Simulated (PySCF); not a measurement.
# C23H19OS+: NMR shifts, electronic excitations

Wanted: NMR shifts, electronic excitations for C23H19OS+ (`CC1=CC(=Cc2cc(-c3ccccc3)[o+]c3ccccc23)C=C(C)S1`).

Programs: PySCF 2.14.0, with routines of our own; each step states its level. All values are computed. Atoms count from 0.

## 1. The starting structure

44 atoms, charge 1, multiplicity 1; geometry from: GFN2-xTB.

## 2. NMR shifts: GIAO revPBE/pcSseg-1 in methanol

Job settings and geometry (Å):

```
{"job": {"kind": "nmr", "basis": "pcSseg-1", "pop": false, "xc": "revPBE", "solvent": "methanol"}, "charge": 1, "multiplicity": 1}
C     -2.696691     2.935217    -2.036229
C     -2.970141     1.881963    -1.018610
C     -2.128671     0.850389    -0.772843
C     -2.363758    -0.214828     0.144251
C     -1.449767    -1.255028     0.339096
C     -0.069557    -1.251675     0.119479
C      0.693797    -0.060850     0.109403
C      2.065451    -0.070681     0.051014
C      2.910141     1.118144     0.093236
C      4.295502     0.976213    -0.055572
C      5.124683     2.078508    -0.009160
C      4.590892     3.343118     0.184016
C      3.220461     3.497556     0.330645
C      2.384058     2.400455     0.284841
O      2.742425    -1.220427    -0.035736
C      2.086678    -2.402483    -0.058103
C      2.873633    -3.550430    -0.164502
C      2.270605    -4.785455    -0.224785
C      0.880434    -4.886333    -0.191146
C      0.102063    -3.759274    -0.070321
C      0.683040    -2.485141     0.015658
C     -3.618027    -0.284879     0.818331
C     -4.597265     0.647695     0.775870
C     -5.867732     0.541881     1.544951
S     -4.478623     2.087423    -0.186607
H     -2.944099     3.920341    -1.645470
H     -1.654829     2.921694    -2.344938
H     -3.317644     2.771038    -2.917380
H     -1.230951     0.797441    -1.372478
H     -1.863797    -2.161815     0.755675
H      0.185853     0.877343     0.239142
H      4.714989    -0.005918    -0.207192
H      6.190260     1.951475    -0.122140
H      5.238995     4.204746     0.221676
H      2.802519     4.480498     0.484919
H      1.323455     2.550734     0.409803
H      3.945537    -3.441579    -0.203965
H      2.872653    -5.676157    -0.305299
H      0.413270    -5.856020    -0.263958
H     -0.971474    -3.857316    -0.061108
H     -3.783551    -1.146166     1.452423
H     -6.685166     0.265655     0.878111
H     -6.125309     1.498956     1.994507
H     -5.791035    -0.209638     2.325944
```

Method: GIAO revPBE/pcSseg-1 NMR shielding, non-relativistic, IEF-PCM methanol.

Launch:

```sh
OMP_NUM_THREADS=2 python large_run.py task.json out
```

The driver reads the jobs from task.json and runs them one after another.

What it wrote:

```text
start: PBE on a coarse grid of 37335 points
cycle   1  E = -1359.1907327963  dE =  4.186e+00  |g| = 9.502e-01  |ddm| = 7.542e+00
cycle   2  E = -1358.8239666237  dE =  3.668e-01  |g| = 1.513e+00  |ddm| = 2.520e+00
cycle   3  E = -1359.3787813982  dE = -5.548e-01  |g| = 3.620e-01  |ddm| = 1.837e+00
cycle   4  E = -1359.4135666859  dE = -3.479e-02  |g| = 1.255e-01  |ddm| = 5.389e-01
cycle   5  E = -1359.4172660909  dE = -3.699e-03  |g| = 5.349e-02  |ddm| = 1.895e-01
cycle   6  E = -1359.4178852006  dE = -6.191e-04  |g| = 1.878e-02  |ddm| = 7.397e-02
cycle   7  E = -1359.4179555103  dE = -7.031e-05  |g| = 6.285e-03  |ddm| = 2.464e-02
final grid: 341980 points
cycle   8  E = -1360.6821270335  dE = -1.780e-03  |g| = 4.904e-02  |ddm| = 3.982e-01
cycle   9  E = -1360.6804463046  dE =  1.681e-03  |g| = 9.885e-02  |ddm| = 1.497e-01
cycle  10  E = -1360.6825780336  dE = -2.132e-03  |g| = 2.118e-02  |ddm| = 1.150e-01
cycle  11  E = -1360.6826906525  dE = -1.126e-04  |g| = 4.611e-03  |ddm| = 3.175e-02
cycle  12  E = -1360.6826965723  dE = -5.920e-06  |g| = 1.510e-03  |ddm| = 7.373e-03
cycle  13  E = -1360.6826978830  dE = -1.311e-06  |g| = 6.307e-04  |ddm| = 2.142e-03
cycle  14  E = -1360.6826971898  dE =  6.933e-07  |g| = 1.238e-04  |ddm| = 9.196e-04
cycle  15  E = -1360.6826987666  dE = -1.577e-06  |g| = 7.345e-05  |ddm| = 2.626e-04
converged SCF energy = -1360.6826987666

GIAO shielding tensors (ppm)
atom      isotropic    diamagn.    paramagn.     s11        s22        s33       span
  0 C      156.240     246.135     -89.895    140.969    143.573    184.179     43.210
  1 C       18.985     267.441    -248.455    -74.462     -9.313    140.731    215.194
  2 C       55.512     260.566    -205.054    -33.668     44.619    155.584    189.252
  3 C       32.249     259.816    -227.567    -40.613    -23.214    160.573    201.186
  4 C       63.752     258.865    -195.113     -5.514     59.441    137.330    142.844
  5 C       33.822     259.552    -225.730    -47.740    -12.644    161.850    209.590
  6 C       73.277     267.374    -194.097    -12.537     64.648    167.719    180.256
  7 C       22.217     261.836    -239.619    -60.658     26.382    100.927    161.584
  8 C       51.964     259.214    -207.250    -32.685     27.371    161.205    193.891
  9 C       54.025     236.395    -182.370    -46.775     29.784    179.067    225.843
 10 C       50.434     251.791    -201.356    -55.629     33.435    173.496    229.125
 11 C       46.412     252.058    -205.647    -59.541     25.959    172.816    232.357
 12 C       50.923     250.753    -199.830    -55.253     34.691    173.332    228.585
 13 C       54.344     255.261    -200.916    -44.432     32.668    174.797    219.229
 14 O       88.299     399.488    -311.189    -50.468      9.673    305.693    356.161
 15 C       27.312     247.458    -220.146    -51.657     20.802    112.791    164.448
 16 C       60.705     250.557    -189.852    -22.589     41.974    162.728    185.317
 17 C       45.347     253.817    -208.470    -59.461     24.424    171.079    230.540
 18 C       51.832     251.748    -199.915    -52.152     33.680    173.969    226.121
 19 C       55.601     248.532    -192.931    -41.629     34.767    173.665    215.294
 20 C       59.122     261.007    -201.885     -3.691      7.010    174.047    177.738
 21 C       50.043     251.396    -201.353    -37.988     43.515    144.603    182.591
 22 C       20.321     269.730    -249.409    -73.256     -7.535    141.756    215.012
 23 C      156.246     239.416     -83.170    140.904    142.939    184.894     43.990
 24 S      251.837    1058.110    -806.273     20.163    233.855    501.491    481.328
 25 H       28.853      28.013       0.840     24.372     27.875     34.313      9.941
 26 H       28.966      32.990      -4.024     23.961     28.877     34.060     10.099
 27 H       28.796      26.551       2.244     24.803     26.661     34.923     10.120
 28 H       23.562      40.165     -16.602     18.560     21.470     30.657     12.097
 29 H       24.476      39.854     -15.378     18.910     24.100     30.418     11.508
 30 H       23.284      43.067     -19.783     16.383     22.524     30.945     14.562
 31 H       22.966      32.676      -9.710     16.994     22.520     29.383     12.389
 32 H       23.696      26.178      -2.482     20.063     24.065     26.960      6.897
 33 H       23.753      26.536      -2.783     20.564     24.105     26.591      6.026
 34 H       23.779      31.566      -7.788     20.004     23.791     27.541      7.538
 35 H       23.432      38.590     -15.158     17.781     23.662     28.852     11.071
 36 H       23.658      30.423      -6.765     18.992     24.011     27.973      8.981
 37 H       23.464      27.149      -3.685     19.891     24.123     26.380      6.488
 38 H       23.706      28.845      -5.139     19.926     24.255     26.937      7.011
 39 H       23.290      36.132     -12.842     17.908     22.975     28.988     11.080
 40 H       24.066      37.120     -13.054     19.964     22.782     29.452      9.487
 41 H       28.705      22.230       6.475     24.879     26.340     34.897     10.018
 42 H       28.962      24.909       4.054     24.179     28.245     34.463     10.284
 43 H       28.895      26.921       1.974     24.199     28.140     34.347     10.148
```

It took 63 s on 2 threads of Arm Neoverse N1, shared host; peak memory 1.4 GiB.

Shifts follow as δ = σ(reference) − σ, with reference shieldings (ppm) from runs at the same level and on the same kind of geometry: ¹H TMS 31.74, ¹³C TMS 183.6. The references are single molecules in the same continuum. Atoms listed in one row are averaged.

```tsv
atoms	environment	σ (ppm)	δ (ppm)
C1	fully substituted alkene carbon	19.0	164.6
C22	fully substituted alkene carbon	20.3	163.3
C7	substituted aromatic carbon next to the ring oxygen	22.2	161.4
C15	ring-fusion aromatic carbon	27.3	156.3
C3	fully substituted alkene carbon	32.2	151.3
C5	substituted aromatic carbon	33.8	149.8
C17	aromatic CH	45.3	138.2
C11	aromatic CH	46.4	137.2
C21	alkene CH	50.0	133.6
C10, C12	aromatic CH	50.7	132.9
C18	aromatic CH	51.8	131.8
C8	substituted aromatic carbon	52.0	131.6
C9, C13	aromatic CH	54.2	129.4
C2	alkene CH	55.5	128.1
C19	aromatic CH	55.6	128.0
C20	ring-fusion aromatic carbon	59.1	124.5
C16	aromatic CH	60.7	122.9
C4	alkene CH	63.8	119.8
C6	aromatic CH	73.3	110.3
C0	allylic methyl carbon	156.2	27.4
C23	allylic methyl carbon	156.2	27.3
H31, H35	hydrogen on an aromatic CH	23.20	8.55
H30	hydrogen on an aromatic CH	23.28	8.46
H39	hydrogen on an aromatic CH	23.29	8.45
H37	hydrogen on an aromatic CH	23.46	8.28
H28	hydrogen on an alkene CH	23.56	8.18
H36	hydrogen on an aromatic CH	23.66	8.09
H38	hydrogen on an aromatic CH	23.71	8.04
H32, H34	hydrogen on an aromatic CH	23.74	8.01
H33	hydrogen on an aromatic CH	23.75	7.99
H40	hydrogen on an alkene CH	24.07	7.68
H29	hydrogen on an alkene CH	24.48	7.27
H41, H42, H43	hydrogen on an allylic methyl carbon	28.85	2.89
H25, H26, H27	hydrogen on an allylic methyl carbon	28.87	2.87
O14	aromatic ring oxygen	88.3	–
S24	sulfide sulfur	252	–
```

Ring of atoms C1, C2, C3, C21, C22, S24: NICS(0) -2.2, NICS(1) -4.7, NICS(1)zz -7.2 ppm (means of both faces).

Ring of atoms C5, C6, C7, O14, C15, C20: NICS(0) 0.3, NICS(1) -3.4, NICS(1)zz -3.1 ppm (means of both faces).

Ring of atoms C8, C9, C10, C11, C12, C13: NICS(0) -6.5, NICS(1) -9.9, NICS(1)zz -23.8 ppm (means of both faces).

## 3. NMR shifts: GIAO OPBE/6-31G

Settings changed since step 2:

```diff
@@ -1,2 +1,2 @@
-{"job": {"kind": "nmr", "basis": "pcSseg-1", "pop": false, "xc": "revPBE", "solvent": "methanol"}, "charge": 1, "multiplicity": 1}
+{"job": {"kind": "nmr", "basis": "6-31G", "pop": false, "xc": "OPBE"}, "charge": 1, "multiplicity": 1}
 C     -2.696691     2.935217    -2.036229
```

Level: GIAO OPBE/6-31G NMR shielding, non-relativistic, gas phase.

What it wrote:

```text
start: PBE on a coarse grid of 37335 points
cycle   1  E = -1359.5093110930  dE =  4.503e+00  |g| = 9.072e-01  |ddm| = 7.650e+00
cycle   2  E = -1358.9744854614  dE =  5.348e-01  |g| = 1.593e+00  |ddm| = 3.323e+00
cycle   3  E = -1359.6526387213  dE = -6.782e-01  |g| = 4.890e-01  |ddm| = 2.661e+00
cycle   4  E = -1359.7297013406  dE = -7.706e-02  |g| = 1.492e-01  |ddm| = 9.049e-01
cycle   5  E = -1359.7334373571  dE = -3.736e-03  |g| = 9.902e-02  |ddm| = 3.320e-01
cycle   6  E = -1359.7362869647  dE = -2.850e-03  |g| = 3.146e-02  |ddm| = 1.773e-01
cycle   7  E = -1359.7365614887  dE = -2.745e-04  |g| = 8.234e-03  |ddm| = 4.890e-02
final grid: 341980 points
cycle   8  E = -1360.4003958434  dE = -1.029e-02  |g| = 5.743e-02  |ddm| = 1.149e+00
cycle   9  E = -1360.3969602398  dE =  3.436e-03  |g| = 1.183e-01  |ddm| = 2.457e-01
cycle  10  E = -1360.4010497614  dE = -4.090e-03  |g| = 3.012e-02  |ddm| = 2.074e-01
cycle  11  E = -1360.4013244706  dE = -2.747e-04  |g| = 8.556e-03  |ddm| = 5.150e-02
cycle  12  E = -1360.4013432795  dE = -1.881e-05  |g| = 3.354e-03  |ddm| = 1.595e-02
cycle  13  E = -1360.4013477658  dE = -4.486e-06  |g| = 9.687e-04  |ddm| = 7.088e-03
cycle  14  E = -1360.4013470520  dE =  7.138e-07  |g| = 5.345e-04  |ddm| = 2.495e-03
cycle  15  E = -1360.4013455239  dE =  1.528e-06  |g| = 1.725e-04  |ddm| = 1.160e-03
cycle  16  E = -1360.4013478200  dE = -2.296e-06  |g| = 4.033e-05  |ddm| = 3.413e-04
converged SCF energy = -1360.4013478200

GIAO shielding tensors (ppm)
atom      isotropic    diamagn.    paramagn.     s11        s22        s33       span
  0 C      174.199     249.270     -75.070    158.821    162.720    201.056     42.235
  1 C       51.675     272.429    -220.755    -29.753     24.753    160.024    189.777
  2 C       86.440     268.072    -181.631      7.300     78.242    173.778    166.478
  3 C       65.584     258.835    -193.251     -2.053     19.153    179.653    181.706
  4 C       92.119     263.104    -170.986     31.227     89.075    156.054    124.827
  5 C       65.449     262.986    -197.537     -7.101     21.318    182.129    189.230
  6 C      100.982     273.054    -172.072     25.237     92.926    184.781    159.543
  7 C       50.453     265.474    -215.020    -22.690     50.888    123.163    145.853
  8 C       81.569     256.315    -174.746     10.234     56.744    177.729    167.496
  9 C       80.996     258.620    -177.624     -7.101     55.128    194.961    202.062
 10 C       78.068     259.999    -181.931    -12.225     56.116    190.312    202.537
 11 C       73.838     258.935    -185.096    -17.351     47.494    191.372    208.722
 12 C       79.564     259.643    -180.079    -10.167     59.566    189.294    199.461
 13 C       83.951     268.103    -184.153     -1.846     64.805    188.893    190.739
 14 O      112.096     414.364    -302.267    -37.729     45.276    328.742    366.470
 15 C       57.910     263.097    -205.187    -11.094     50.835    133.987    145.081
 16 C       87.150     260.316    -173.166     16.248     65.020    180.181    163.932
 17 C       73.686     260.239    -186.552    -15.939     48.035    188.963    204.902
 18 C       79.410     259.661    -180.251     -9.625     56.601    191.253    200.878
 19 C       84.358     261.715    -177.358      0.125     64.658    188.291    188.166
 20 C       87.402     260.704    -173.302     30.464     39.679    192.063    161.599
 21 C       80.577     258.262    -177.685      2.671     75.840    163.220    160.549
 22 C       52.488     277.103    -224.615    -28.337     24.959    160.841    189.178
 23 C      174.162     241.721     -67.559    159.410    161.530    201.546     42.136
 24 S      373.867    1060.256    -686.389    185.560    323.508    612.533    426.974
 25 H       29.960      31.145      -1.185     25.036     28.890     35.953     10.917
 26 H       30.239      31.334      -1.095     24.625     30.314     35.779     11.153
 27 H       29.817      30.004      -0.186     25.436     27.530     36.486     11.050
 28 H       25.083      41.148     -16.066     20.179     23.165     31.903     11.723
 29 H       25.971      36.257     -10.287     19.853     26.576     31.483     11.630
 30 H       24.937      43.933     -18.996     17.350     25.102     32.359     15.009
 31 H       24.183      34.540     -10.357     18.032     24.457     30.059     12.027
 32 H       24.975      24.941       0.035     21.530     25.837     27.558      6.028
 33 H       24.997      23.917       1.079     22.074     25.895     27.021      4.948
 34 H       25.160      30.674      -5.514     21.499     25.747     28.234      6.736
 35 H       25.203      41.284     -16.081     19.658     25.924     30.026     10.369
 36 H       25.012      29.844      -4.831     20.454     25.866     28.717      8.264
 37 H       24.764      23.901       0.863     21.344     25.946     27.003      5.659
 38 H       24.986      26.329      -1.342     21.303     25.975     27.681      6.377
 39 H       24.881      34.267      -9.386     19.453     25.184     30.007     10.554
 40 H       25.597      33.463      -7.866     21.182     25.221     30.388      9.206
 41 H       29.778      25.563       4.215     25.622     27.225     36.488     10.867
 42 H       30.031      27.217       2.814     24.770     29.238     36.085     11.315
 43 H       30.071      25.369       4.702     24.752     29.392     36.069     11.317
```

Wall time 26 s (2 threads of Arm Neoverse N1, shared host); peak memory 0.84 GiB.

## 4. Electronic excitations (C₂₃H₁₉OS (+2)): LC-wPBE/LANL2DZ

Settings changed since step 3:

```diff
@@ -1,2 +1,2 @@
-{"job": {"kind": "nmr", "basis": "6-31G", "pop": false, "xc": "OPBE"}, "charge": 1, "multiplicity": 1}
+{"job": {"kind": "uv", "basis": "LANL2DZ", "grid": 1, "kgrid": 0, "vcut": 2.5, "nstates": 5, "ntriplets": 0, "tda": true, "delta": [], "pop": false, "xc": "LC-wPBE", "scf": {"max_cycle": 54}}, "charge": 2, "multiplicity": 1}
 C     -2.696691     2.935217    -2.036229
```

Level: LC-wPBE/LANL2DZ.

What it wrote:

```text
RuntimeError: Electron number 169 and spin 0 are not consistent
Note mol.spin = 2S = Nalpha - Nbeta, not 2S+1
```

It took 0.06 s on 2 threads of Arm Neoverse N1, shared host.

Diagnosis: Charge and multiplicity don't fit the number of electrons: an even count needs an odd multiplicity, and the reverse. The remedy is to mend the charge or the multiplicity.

## 5. Electronic excitations: TDA PW91/STO-3G

Settings changed since step 4:

```diff
@@ -1,2 +1,2 @@
-{"job": {"kind": "uv", "basis": "LANL2DZ", "grid": 1, "kgrid": 0, "vcut": 2.5, "nstates": 5, "ntriplets": 0, "tda": true, "delta": [], "pop": false, "xc": "LC-wPBE", "scf": {"max_cycle": 54}}, "charge": 2, "multiplicity": 1}
+{"job": {"kind": "uv", "basis": "STO-3G", "grid": 1, "kgrid": 1, "vcut": 2.5, "nstates": 10, "ntriplets": 0, "tda": true, "delta": [], "pop": false, "xc": "PW91", "scf": {"conv": 0.1, "max_cycle": 51}}, "charge": 1, "multiplicity": 1}
 C     -2.696691     2.935217    -2.036229
```

Method: TDA PW91/STO-3G, vertical, gas phase, core orbitals frozen in the response, virtual orbitals cut by energy.

What it wrote:

```text
final grid: 161850 points
cycle   1  E = -1344.4177768756  dE =  4.600e+00  |g| = 5.332e-01  |ddm| = 9.905e+00
cycle   2  E = -1343.9230361959  dE =  4.947e-01  |g| = 1.242e+00  |ddm| = 2.761e+00
cycle   3  E = -1344.4394474999  dE = -5.164e-01  |g| = 3.831e-01  |ddm| = 2.661e+00
cycle   4  E = -1344.5049616821  dE = -6.551e-02  |g| = 1.194e-01  |ddm| = 1.055e+00
converged SCF energy = -1344.5049616821

Static polarisability (au): isotropic 246.628, principal 59.212 270.560 410.111

Singlet excitations
state   eV       nm        f      main configurations
  1   3.0834    402.1   0.11457   H-2->L 0.60, H-1->L 0.32
  2   3.1172    397.7   0.39998   H-2->L 0.35, H-1->L 0.35, H->L 0.24
  3   3.4335    361.1   0.58057   H->L 0.35, H-3->L 0.34, H-1->L 0.18
  4   3.5445    349.8   0.44628   H-3->L 0.55, H->L 0.18, H->L+1 0.14
  5   4.0029    309.7   0.16279   H->L+2 0.39, H->L+1 0.35
  6   4.2487    291.8   0.01202   H->L+3 0.75, H->L+2 0.19
  7   4.4126    281.0   0.09834   H-4->L 0.43, H->L+2 0.19, H->L+3 0.12
  8   4.5797    270.7   0.07286   H-4->L 0.26, H-6->L 0.24, H-5->L 0.13
  9   4.6570    266.2   0.17205   H-5->L 0.57, H-7->L 0.10
 10   4.7274    262.3   0.01222   H-6->L 0.61, H-5->L 0.15, H-7->L 0.08
```

Run time: 14 s. Hardware: 2 threads of Arm Neoverse N1, shared host; peak memory 0.62 GiB.

The run ended normally, but its values are not to be used for the molecule: the SCF threshold of 0.1 Eh is far too loose; the basis STO-3G is minimal.

(Continued in part 2 of 2.)
